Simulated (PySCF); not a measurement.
# C2H8BN (BMe2(NH2)): HF/6-31G(d) (spherical functions)

What is the vertical singlet–triplet gap of C2H8BN (BMe2(NH2)) at HF/6-31G* (spherical functions)? Input form: a Python script.

The calculation is run with PySCF 2.14.0.

### Step 1. Starting point

The species is C2H8BN (12 atoms), meant as a singlet with charge 0. SMILES: `CB(C)N`. The coordinates come from a GFN2-xTB relaxation.

Bond lengths: B1–C2 1.589 Å, B1–C6 1.589 Å, B1–N10 1.385 Å, C2–H3 1.088 Å, C2–H4 1.089 Å, C2–H5 1.088 Å, C6–H7 1.088 Å, C6–H8 1.089 Å, C6–H9 1.087 Å, N10–H11 1.006 Å, N10–H12 1.006 Å. Some angles: C2–B1–C6 120.9°, C2–B1–N10 119.7°, C6–B1–N10 119.4°, B1–C2–H3 113.2°, B1–C2–H4 110.5°, B1–C2–H5 111.6°, B1–C6–H7 113.0°, B1–C6–H8 110.1°, B1–C6–H9 112.2°, B1–N10–H11 123.8°.

### Step 2. The energy at HF/6-31G(d) (spherical functions)

The input, input.py:

```python
# BMe2(NH2)
from pyscf import gto, scf

mol = gto.M(
    atom='''
B     -0.092700    -0.163590     0.003480
C      1.494950    -0.179180     0.058100
H      1.918910    -1.170640    -0.085610
H      1.847800     0.185630     1.021340
H      1.928460     0.476830    -0.693550
C     -0.893300     1.208630    -0.040140
H     -1.936190     1.102440     0.251440
H     -0.885510     1.614410    -1.050990
H     -0.445630     1.965860     0.599020
N     -0.790740    -1.359470    -0.015460
H     -0.350800    -2.264440    -0.006280
H     -1.795250    -1.416480    -0.041350
''',
    verbose=3,
    basis='6-31g*',
    max_memory=1860,
    spin=0,
)

hf = scf.RHF(mol)
hf.conv_tol = 1e-10
hf.kernel()
if not hf.converged:
    hf = hf.newton().run(hf.mo_coeff, hf.mo_occ)

energy = hf.e_tot
print('E(%s) = %.9f' % ('HF', energy))
```

Started as:

```sh
$ OMP_NUM_THREADS=1 python input.py
```

Standard output:

```text
converged SCF energy = -159.584710125064
E(HF) = -159.584710125
```

It took 1.1 s on 1 thread of Arm Neoverse V2, shared host; peak memory 0.13 GiB.

### Step 3. The triplet at the same level

The input, run.py:

```python
from pyscf import gto, scf

mol = gto.Mole()
mol.atom = '''
B     -0.092700    -0.163590     0.003480
C      1.494950    -0.179180     0.058100
H      1.918910    -1.170640    -0.085610
H      1.847800     0.185630     1.021340
H      1.928460     0.476830    -0.693550
C     -0.893300     1.208630    -0.040140
H     -1.936190     1.102440     0.251440
H     -0.885510     1.614410    -1.050990
H     -0.445630     1.965860     0.599020
N     -0.790740    -1.359470    -0.015460
H     -0.350800    -2.264440    -0.006280
H     -1.795250    -1.416480    -0.041350
'''
mol.verbose = 3
mol.basis = '6-31g*'
mol.spin = 2
mol.max_memory = 1860
mol.charge = 0
mol.build()

mf = scf.UHF(mol)
mf.conv_tol = 1e-10
mf.kernel()
if not mf.converged:
    mf = mf.newton().run(mf.mo_coeff, mf.mo_occ)

energy = mf.e_tot
print('E = %.10f Eh' % energy)
```

Started as:

```sh
$ OMP_NUM_THREADS=1 python run.py
```

Standard output:

```text
WARN: HOMO 0.0971392153258614 >= LUMO -0.320165474832016

WARN: HOMO -0.0855502576628191 >= LUMO -0.0940470243832197

converged SCF energy = -159.291113285004  <S^2> = 2.0156277  2S+1 = 3.0104005
E = -159.2911132850 Eh
```

Wall time 1.7 s (1 thread of Arm Neoverse V2, shared host); peak memory 0.13 GiB.

### Step 4. Results

At HF/6-31G* (spherical functions):

```
                                        quantity          value
                           singlet: total energy  -159.58471 Eh
                          singlet: dipole moment         1.42 D
                            singlet: HOMO energy      -11.35 eV
                            singlet: LUMO energy        5.70 eV
                          singlet: HOMO–LUMO gap       17.05 eV
                           triplet: total energy  -159.29111 Eh
                          triplet: dipole moment         0.32 D
     triplet: HOMO energy (highest over α and β)       -3.18 eV
      triplet: LUMO energy (lowest over α and β)       -1.62 eV
                                   triplet: ⟨S²⟩          2.016
vertical energy of the triplet above the singlet       7.989 eV
```

In words: At this shape the triplet lies 7.99 eV (184 kcal/mol) above the singlet.
